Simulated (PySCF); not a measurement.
# C3H5F3Si: core binding energies at several levels of theory, part 3 of 4

PySCF 2.14.0. Atoms count from 0.

## 7. Core-electron binding energies: HF, X2C

Job settings and geometry (Å):

```
{"job": {"kind": "xps", "xc": "HF"}, "charge": 0, "multiplicity": 1}
F     -2.095508    -1.284889    -0.269727
C     -1.516597    -0.075370    -0.160270
F     -1.617042     0.325734     1.130739
C     -0.064693    -0.138961    -0.543466
F      0.047199    -0.414989    -1.877297
C      0.844598     0.973316    -0.041319
Si     1.271266    -0.708539     0.656658
H     -2.076418     0.634992    -0.796965
H      1.509377     1.375817    -0.814069
H      0.386115     1.742341     0.590072
H      0.920892    -1.045885     2.055003
H      2.433338    -1.409446     0.064315
```

With the program's defaults for keys left out, this is: delta-SCF UKS HF, pcX-2 on the ionised atom, pcseg-1 elsewhere, spin-free X2C.

The program printed:

```text
ground state, core basis on atom 0 (F), 158 functions
  cycle   1  E = -704.29051034  |g| = 8.86e-01
  cycle   2  E = -704.41908492  |g| = 5.62e-01
  cycle   3  E = -704.47343482  |g| = 7.49e-02
  cycle   4  E = -704.47547667  |g| = 2.13e-02
  cycle   5  E = -704.47563073  |g| = 4.78e-03
  cycle   6  E = -704.47564226  |g| = 1.81e-03
  cycle   7  E = -704.47564374  |g| = 6.17e-04
  cycle   8  E = -704.47564393  |g| = 1.55e-04
  E(ground) = -704.47564393 Eh
hole in F 1s of atom 0
  cycle   1  E = -678.13929535  |g| = 2.56e+00
  cycle   2  E = -678.80363362  |g| = 1.16e+00
  cycle   3  E = -679.02503269  |g| = 9.03e-02
  cycle   4  E = -679.02715729  |g| = 2.54e-02
  cycle   5  E = -679.02744190  |g| = 1.22e-02
  cycle   6  E = -679.02753850  |g| = 3.64e-03
  cycle   7  E = -679.02754870  |g| = 1.21e-03
  cycle   8  E = -679.02754995  |g| = 4.64e-04
  E(ion) = -679.02754995 Eh   <S^2> = 0.7614   hole on atom = 1.000   binding energy = 692.478 eV
ground state, core basis on atom 1 (C), 158 functions
  cycle   1  E = -704.43091949  |g| = 6.42e-02
  cycle   2  E = -704.43134097  |g| = 3.69e-02
  cycle   3  E = -704.43154434  |g| = 3.56e-03
  cycle   4  E = -704.43154758  |g| = 7.79e-04
  cycle   5  E = -704.43154779  |g| = 3.76e-04
  E(ground) = -704.43154779 Eh
hole in C 1s of atom 1
  cycle   1  E = -693.00977307  |g| = 1.48e+00
  cycle   2  E = -693.30857275  |g| = 8.69e-01
  cycle   3  E = -693.53273834  |g| = 1.81e-01
  cycle   4  E = -693.54428717  |g| = 4.78e-02
  cycle   5  E = -693.54553260  |g| = 2.06e-02
  cycle   6  E = -693.54622452  |g| = 1.33e-02
  cycle   7  E = -693.54668087  |g| = 7.65e-03
  cycle   8  E = -693.54683683  |g| = 3.37e-03
  cycle   9  E = -693.54686599  |g| = 1.40e-03
  cycle  10  E = -693.54686908  |g| = 7.68e-04
  cycle  11  E = -693.54687022  |g| = 3.03e-04
  E(ion) = -693.54687022 Eh   <S^2> = 0.8035   hole on atom = 1.000   binding energy = 296.187 eV
ground state, core basis on atom 2 (F), 158 functions
  cycle   1  E = -704.47437180  |g| = 4.01e-02
  cycle   2  E = -704.47447543  |g| = 9.65e-03
  cycle   3  E = -704.47448747  |g| = 5.06e-03
  cycle   4  E = -704.47449116  |g| = 6.38e-04
  cycle   5  E = -704.47449138  |g| = 1.87e-04
  E(ground) = -704.47449138 Eh
hole in F 1s of atom 2
  cycle   1  E = -678.12874572  |g| = 2.56e+00
  cycle   2  E = -678.79371673  |g| = 1.16e+00
  cycle   3  E = -679.01409205  |g| = 9.04e-02
  cycle   4  E = -679.01616352  |g| = 2.62e-02
  cycle   5  E = -679.01644487  |g| = 1.22e-02
  cycle   6  E = -679.01654163  |g| = 3.86e-03
  cycle   7  E = -679.01655276  |g| = 1.27e-03
  cycle   8  E = -679.01655417  |g| = 4.88e-04
  E(ion) = -679.01655417 Eh   <S^2> = 0.7613   hole on atom = 1.000   binding energy = 692.746 eV
ground state, core basis on atom 3 (C), 158 functions
  cycle   1  E = -704.43237112  |g| = 6.78e-02
  cycle   2  E = -704.43292686  |g| = 3.67e-02
  cycle   3  E = -704.43313696  |g| = 4.97e-03
  cycle   4  E = -704.43314368  |g| = 8.02e-04
  cycle   5  E = -704.43314404  |g| = 3.40e-04
  E(ground) = -704.43314404 Eh
hole in C 1s of atom 3
  cycle   1  E = -693.10385546  |g| = 1.50e+00
  cycle   2  E = -693.39381768  |g| = 9.29e-01
  cycle   3  E = -693.66769061  |g| = 1.56e-01
  cycle   4  E = -693.67694798  |g| = 4.86e-02
  cycle   5  E = -693.67811564  |g| = 1.94e-02
  cycle   6  E = -693.67872176  |g| = 1.17e-02
  cycle   7  E = -693.67910257  |g| = 5.76e-03
  cycle   8  E = -693.67919398  |g| = 2.62e-03
  cycle   9  E = -693.67920994  |g| = 1.32e-03
  cycle  10  E = -693.67921324  |g| = 7.62e-04
  cycle  11  E = -693.67921453  |g| = 3.35e-04
  E(ion) = -693.67921453 Eh   <S^2> = 0.8014   hole on atom = 1.000   binding energy = 292.629 eV
ground state, core basis on atom 4 (F), 158 functions
  cycle   1  E = -704.47604019  |g| = 4.21e-02
  cycle   2  E = -704.47617848  |g| = 1.30e-02
  cycle   3  E = -704.47620419  |g| = 6.03e-03
  cycle   4  E = -704.47621041  |g| = 8.08e-04
  cycle   5  E = -704.47621076  |g| = 2.89e-04
  E(ground) = -704.47621076 Eh
hole in F 1s of atom 4
  cycle   1  E = -678.15254150  |g| = 2.56e+00
  cycle   2  E = -678.82100959  |g| = 1.18e+00
  cycle   3  E = -679.05275816  |g| = 8.67e-02
  cycle   4  E = -679.05486110  |g| = 2.08e-02
  cycle   5  E = -679.05511083  |g| = 1.08e-02
  cycle   6  E = -679.05519027  |g| = 3.55e-03
  cycle   7  E = -679.05520099  |g| = 1.30e-03
  cycle   8  E = -679.05520285  |g| = 6.02e-04
  cycle   9  E = -679.05520362  |g| = 2.92e-04
  E(ion) = -679.05520362 Eh   <S^2> = 0.7621   hole on atom = 1.000   binding energy = 691.741 eV
ground state, core basis on atom 5 (C), 158 functions
  cycle   1  E = -704.42442642  |g| = 5.73e-02
  cycle   2  E = -704.42475584  |g| = 3.29e-02
  cycle   3  E = -704.42492169  |g| = 3.43e-03
  cycle   4  E = -704.42492444  |g| = 6.25e-04
  cycle   5  E = -704.42492458  |g| = 2.59e-04
  E(ground) = -704.42492458 Eh
hole in C 1s of atom 5
  cycle   1  E = -693.17870964  |g| = 1.50e+00
  cycle   2  E = -693.51490021  |g| = 8.32e-01
  cycle   3  E = -693.74517566  |g| = 1.12e-01
  cycle   4  E = -693.75058396  |g| = 2.80e-02
  cycle   5  E = -693.75118460  |g| = 1.68e-02
  cycle   6  E = -693.75165393  |g| = 9.20e-03
  cycle   7  E = -693.75187287  |g| = 3.62e-03
  cycle   8  E = -693.75190302  |g| = 1.26e-03
  cycle   9  E = -693.75190635  |g| = 3.99e-04
  E(ion) = -693.75190635 Eh   <S^2> = 0.7914   hole on atom = 1.000   binding energy = 290.428 eV
ground state, core basis on atom 6 (Si), 169 functions
  cycle   1  E = -704.49032489  |g| = 7.30e-02
  cycle   2  E = -704.49053299  |g| = 8.46e-03
  cycle   3  E = -704.49054677  |g| = 3.62e-03
  cycle   4  E = -704.49055027  |g| = 9.17e-04
  cycle   5  E = -704.49055064  |g| = 3.03e-04
  E(ground) = -704.49055064 Eh
hole in Si 1s of atom 6
  cycle   1  E = -635.52692592  |g| = 4.32e+00
  cycle   2  E = -636.46920380  |g| = 1.03e+00
  cycle   3  E = -636.57929545  |g| = 1.04e-01
  cycle   4  E = -636.58295852  |g| = 3.19e-02
  cycle   5  E = -636.58343452  |g| = 7.54e-03
  cycle   6  E = -636.58350694  |g| = 4.21e-03
  cycle   7  E = -636.58354369  |g| = 2.74e-03
  cycle   8  E = -636.58357309  |g| = 1.84e-03
  cycle   9  E = -636.58359033  |g| = 1.10e-03
  cycle  10  E = -636.58359848  |g| = 4.50e-04
  E(ion) = -636.58359848 Eh   <S^2> = 0.7590   hole on atom = 1.000   binding energy = 1847.842 eV
hole in Si 2p of atom 6
  cycle   1  E = -700.23787012  |g| = 1.21e+00
  cycle   2  E = -700.52477798  |g| = 4.18e-01
  cycle   3  E = -700.56011138  |g| = 4.01e-02
  cycle   4  E = -700.56099125  |g| = 1.91e-02
  cycle   5  E = -700.56123024  |g| = 7.12e-03
  cycle   6  E = -700.56131524  |g| = 3.99e-03
  cycle   7  E = -700.56135334  |g| = 2.15e-03
  cycle   8  E = -700.56136887  |g| = 1.24e-03
  cycle   9  E = -700.56137431  |g| = 7.62e-04
  cycle  10  E = -700.56137723  |g| = 4.71e-04
  E(ion) = -700.56137723 Eh   <S^2> = 0.7615   hole on atom = 1.002   binding energy = 106.918 eV
  2p3/2 = 106.732 eV   2p1/2 = 107.327 eV
```


The holes in one table. −ε is the ground-state orbital energy:

```csv
hole,stands for,environment,ΔSCF (eV; 2p as the shell's mean),−ε (eV),⟨S²⟩
F1s on F0,F0,fluorine of a CF2 group,692.48,716.6,0.761
C1s on C1,C1,sp3 CH bonded to 2 F,296.19,310.8,0.803
F1s on F2,F2,fluorine of a CF2 group,692.75,716.9,0.761
C1s on C3,C3,three-membered-ring carbon bearing a halogen,292.63,308.3,0.801
F1s on F4,F4,fluorine on an sp3 carbon,691.74,716.3,0.762
C1s on C5,C5,three-membered-ring carbon,290.43,306.0,0.791
Si1s on Si6,Si6,"silicon bonded to 2 C, 2 H, in a 3-membered ring",1847.84,1876.6,0.759
Si2p on Si6,Si6,"silicon bonded to 2 C, 2 H, in a 3-membered ring",106.93,115.7,0.761
```

With the spin-orbit splitting: Si6 2p3/2 106.73, 2p1/2 107.33 eV. The table gives each 2p level as the mean over the whole 2p shell (two parts 2p3/2, one part 2p1/2), which differs a little from the single hole in the log.

## 8. Core holes by ΔSCF: SCAN, X2C

The job, as its differences from that of step 7:

```diff
@@ -1,2 +1,2 @@
-{"job": {"kind": "xps", "xc": "HF"}, "charge": 0, "multiplicity": 1}
+{"job": {"kind": "xps", "basis": "pcX-1"}, "charge": 0, "multiplicity": 1}
 F     -2.095508    -1.284889    -0.269727
```

Level: delta-SCF UKS SCAN, pcX-1 on the ionised atom, pcseg-1 elsewhere, spin-free X2C.

The program printed:

```text
ground state, core basis on atom 0 (F), 137 functions
  cycle   1  E = -706.81654171  |g| = 7.94e-01
  cycle   2  E = -706.63194950  |g| = 1.32e+00
  cycle   3  E = -706.91967183  |g| = 8.69e-02
  cycle   4  E = -706.92038065  |g| = 5.95e-02
  cycle   5  E = -706.92124524  |g| = 1.04e-02
  cycle   6  E = -706.92126965  |g| = 3.14e-03
  cycle   7  E = -706.92127585  |g| = 8.09e-04
  cycle   8  E = -706.92127404  |g| = 4.15e-04
  E(ground) = -706.95030480 Eh
hole in F 1s of atom 0
  cycle   1  E = -680.56135765  |g| = 2.57e+00
  cycle   2  E = -679.91495863  |g| = 2.35e+00
  cycle   3  E = -681.20034081  |g| = 7.06e-01
  cycle   4  E = -681.37766808  |g| = 3.68e-01
  cycle   5  E = -681.42993411  |g| = 1.07e-01
  cycle   6  E = -681.43339866  |g| = 4.34e-02
  cycle   7  E = -681.43408381  |g| = 9.67e-03
  cycle   8  E = -681.43412031  |g| = 4.12e-03
  cycle   9  E = -681.43412944  |g| = 5.93e-04
  cycle  10  E = -681.43412892  |g| = 3.43e-04
  E(ion) = -681.46937260 Eh   <S^2> = 0.7567   hole on atom = 1.000   binding energy = 693.371 eV
ground state, core basis on atom 1 (C), 137 functions
  cycle   1  E = -706.92202115  |g| = 3.76e-02
  cycle   2  E = -706.92184848  |g| = 4.66e-02
  cycle   3  E = -706.92224292  |g| = 9.47e-03
  cycle   4  E = -706.92225478  |g| = 4.01e-03
  cycle   5  E = -706.92225828  |g| = 5.70e-04
  cycle   6  E = -706.92225824  |g| = 2.10e-04
  E(ground) = -706.94904673 Eh
hole in C 1s of atom 1
  cycle   1  E = -695.50764008  |g| = 1.50e+00
  cycle   2  E = -689.94651138  |g| = 3.30e+00
  cycle   3  E = -695.74602753  |g| = 8.25e-01
  cycle   4  E = -695.94930416  |g| = 5.42e-01
  cycle   5  E = -696.04340465  |g| = 1.34e-01
  cycle   6  E = -696.04970266  |g| = 4.62e-02
  cycle   7  E = -696.05069814  |g| = 1.37e-02
  cycle   8  E = -696.05077511  |g| = 6.00e-03
  cycle   9  E = -696.05079299  |g| = 2.67e-03
  cycle  10  E = -696.05079732  |g| = 1.48e-03
  cycle  11  E = -696.05079992  |g| = 6.24e-04
  cycle  12  E = -696.05079871  |g| = 4.44e-04
  E(ion) = -696.07930816 Eh   <S^2> = 0.7718   hole on atom = 1.000   binding energy = 295.781 eV
ground state, core basis on atom 2 (F), 137 functions
  cycle   1  E = -706.92157583  |g| = 4.68e-02
  cycle   2  E = -706.92130994  |g| = 5.25e-02
  cycle   3  E = -706.92186384  |g| = 1.38e-02
  cycle   4  E = -706.92188380  |g| = 5.98e-03
  cycle   5  E = -706.92189415  |g| = 1.10e-03
  cycle   6  E = -706.92189199  |g| = 2.60e-04
  E(ground) = -706.95091687 Eh
hole in F 1s of atom 2
  cycle   1  E = -680.55093752  |g| = 2.57e+00
  cycle   2  E = -679.19395661  |g| = 2.50e+00
  cycle   3  E = -680.96707759  |g| = 9.57e-01
  cycle   4  E = -681.39143754  |g| = 3.14e-01
  cycle   5  E = -681.41339569  |g| = 1.74e-01
  cycle   6  E = -681.42249571  |g| = 6.12e-02
  cycle   7  E = -681.42380170  |g| = 1.43e-02
  cycle   8  E = -681.42390565  |g| = 4.41e-03
  cycle   9  E = -681.42391729  |g| = 8.05e-04
  cycle  10  E = -681.42391675  |g| = 5.49e-04
  cycle  11  E = -681.42391729  |g| = 1.37e-04
  E(ion) = -681.45880388 Eh   <S^2> = 0.7566   hole on atom = 1.000   binding energy = 693.676 eV
ground state, core basis on atom 3 (C), 137 functions
  cycle   1  E = -706.92451137  |g| = 4.18e-02
  cycle   2  E = -706.92404563  |g| = 6.16e-02
  cycle   3  E = -706.92479001  |g| = 7.85e-03
  cycle   4  E = -706.92479824  |g| = 5.42e-03
  cycle   5  E = -706.92480019  |g| = 5.38e-04
  cycle   6  E = -706.92480263  |g| = 1.37e-04
  E(ground) = -706.95145504 Eh
hole in C 1s of atom 3
  cycle   1  E = -695.58762476  |g| = 1.52e+00
  cycle   2  E = -693.63048580  |g| = 2.49e+00
  cycle   3  E = -696.06248064  |g| = 4.72e-01
  cycle   4  E = -696.12373978  |g| = 3.41e-01
  cycle   5  E = -696.16042450  |g| = 1.07e-01
  cycle   6  E = -696.16446809  |g| = 1.63e-02
  cycle   7  E = -696.16456966  |g| = 1.06e-02
  cycle   8  E = -696.16462674  |g| = 3.88e-03
  cycle   9  E = -696.16463601  |g| = 2.15e-03
  cycle  10  E = -696.16463891  |g| = 1.05e-03
  cycle  11  E = -696.16464098  |g| = 3.57e-04
  E(ion) = -696.19200970 Eh   <S^2> = 0.7749   hole on atom = 1.000   binding energy = 292.779 eV
ground state, core basis on atom 4 (F), 137 functions
  cycle   1  E = -706.92071431  |g| = 4.23e-02
  cycle   2  E = -706.92032794  |g| = 4.89e-02
  cycle   3  E = -706.92089409  |g| = 1.42e-02
  cycle   4  E = -706.92093711  |g| = 5.90e-03
  cycle   5  E = -706.92094440  |g| = 5.59e-04
  cycle   6  E = -706.92094410  |g| = 2.17e-04
  E(ground) = -706.94998977 Eh
hole in F 1s of atom 4
  cycle   1  E = -680.57109287  |g| = 2.57e+00
  cycle   2  E = -680.09648166  |g| = 2.29e+00
  cycle   3  E = -681.24083342  |g| = 6.58e-01
  cycle   4  E = -681.37516050  |g| = 4.18e-01
  cycle   5  E = -681.45260102  |g| = 9.21e-02
  cycle   6  E = -681.45478483  |g| = 4.59e-02
  cycle   7  E = -681.45555110  |g| = 7.84e-03
  cycle   8  E = -681.45557737  |g| = 3.00e-03
  cycle   9  E = -681.45558016  |g| = 1.69e-03
  cycle  10  E = -681.45558060  |g| = 2.50e-04
  E(ion) = -681.49038230 Eh   <S^2> = 0.7569   hole on atom = 1.000   binding energy = 692.791 eV
ground state, core basis on atom 5 (C), 137 functions
  cycle   1  E = -706.92338855  |g| = 4.14e-02
  cycle   2  E = -706.92292570  |g| = 6.03e-02
  cycle   3  E = -706.92369186  |g| = 5.13e-03
  cycle   4  E = -706.92369588  |g| = 3.17e-03
  cycle   5  E = -706.92369840  |g| = 7.52e-04
  cycle   6  E = -706.92369701  |g| = 1.49e-04
  E(ground) = -706.95116451 Eh
hole in C 1s of atom 5
  cycle   1  E = -695.66379766  |g| = 1.51e+00
  cycle   2  E = -694.82856220  |g| = 1.91e+00
  cycle   3  E = -696.17256997  |g| = 4.22e-01
  cycle   4  E = -696.21239871  |g| = 3.01e-01
  cycle   5  E = -696.24048947  |g| = 6.23e-02
  cycle   6  E = -696.24188440  |g| = 1.38e-02
  cycle   7  E = -696.24196356  |g| = 4.55e-03
  cycle   8  E = -696.24197385  |g| = 2.85e-03
  cycle   9  E = -696.24197749  |g| = 1.05e-03
  cycle  10  E = -696.24197823  |g| = 4.48e-04
  E(ion) = -696.26878968 Eh   <S^2> = 0.7696   hole on atom = 1.000   binding energy = 290.682 eV
ground state, core basis on atom 6 (Si), 149 functions
  cycle   1  E = -707.02044097  |g| = 1.82e-01
  cycle   2  E = -707.01996212  |g| = 5.82e-02
  cycle   3  E = -707.01937108  |g| = 7.08e-02
  cycle   4  E = -707.02084118  |g| = 9.94e-03
  cycle   5  E = -707.02085451  |g| = 4.40e-03
  cycle   6  E = -707.02085613  |g| = 3.18e-04
  E(ground) = -707.00628182 Eh
hole in Si 1s of atom 6
  cycle   1  E = -638.07646762  |g| = 4.35e+00
  cycle   2  E = -638.12558436  |g| = 2.14e+00
  cycle   3  E = -638.64288761  |g| = 9.02e-01
  cycle   4  E = -639.05852541  |g| = 4.02e-01
  cycle   5  E = -639.12996836  |g| = 1.44e-01
  cycle   6  E = -639.13849957  |g| = 3.90e-02
  cycle   7  E = -639.13886539  |g| = 2.01e-02
  cycle   8  E = -639.13902094  |g| = 3.59e-03
  cycle   9  E = -639.13902444  |g| = 1.70e-03
  cycle  10  E = -639.13902546  |g| = 6.01e-04
  cycle  11  E = -639.13902706  |g| = 3.07e-04
  E(ion) = -639.13358659 Eh   <S^2> = 0.7530   hole on atom = 1.000   binding energy = 1846.910 eV
hole in Si 2p of atom 6
  cycle   1  E = -702.73154985  |g| = 1.23e+00
  cycle   2  E = -702.52869043  |g| = 1.14e+00
  cycle   3  E = -702.97016374  |g| = 3.87e-01
  cycle   4  E = -703.04805531  |g| = 1.32e-01
  cycle   5  E = -703.05430359  |g| = 5.25e-02
  cycle   6  E = -703.05547318  |g| = 1.52e-02
  cycle   7  E = -703.05554805  |g| = 4.99e-03
  cycle   8  E = -703.05555557  |g| = 1.72e-03
  cycle   9  E = -703.05555855  |g| = 5.90e-04
  cycle  10  E = -703.05555766  |g| = 3.17e-04
  E(ion) = -703.05337124 Eh   <S^2> = 0.7520   hole on atom = 1.002   binding energy = 107.564 eV
  2p3/2 = 107.323 eV   2p1/2 = 107.944 eV
```


The holes in one table. −ε is the ground-state orbital energy:

```csv
hole,stands for,environment,ΔSCF (eV; 2p as the shell's mean),−ε (eV),⟨S²⟩
F1s on F0,F0,fluorine of a CF2 group,693.37,666.8,0.757
C1s on C1,C1,sp3 CH bonded to 2 F,295.78,278.2,0.772
F1s on F2,F2,fluorine of a CF2 group,693.68,667.1,0.757
C1s on C3,C3,three-membered-ring carbon bearing a halogen,292.78,276.1,0.775
F1s on F4,F4,fluorine on an sp3 carbon,692.79,666.5,0.757
C1s on C5,C5,three-membered-ring carbon,290.68,274.0,0.770
Si1s on Si6,Si6,"silicon bonded to 2 C, 2 H, in a 3-membered ring",1846.91,1793.9,0.753
Si2p on Si6,Si6,"silicon bonded to 2 C, 2 H, in a 3-membered ring",107.53,96.8,0.752
```

With the spin-orbit splitting: Si6 2p3/2 107.32, 2p1/2 107.94 eV. The table gives each 2p level as the mean over the whole 2p shell (two parts 2p3/2, one part 2p1/2), which differs a little from the single hole in the log.

(Part 3 of 4 ends here.)

Run times: 9 timed runs behind this (inputs of 12 atoms) took 38 to 81 s of wall time each (median 60 s), on one thread of Arm Neoverse V1. The hosts were shared, so the times are rough.
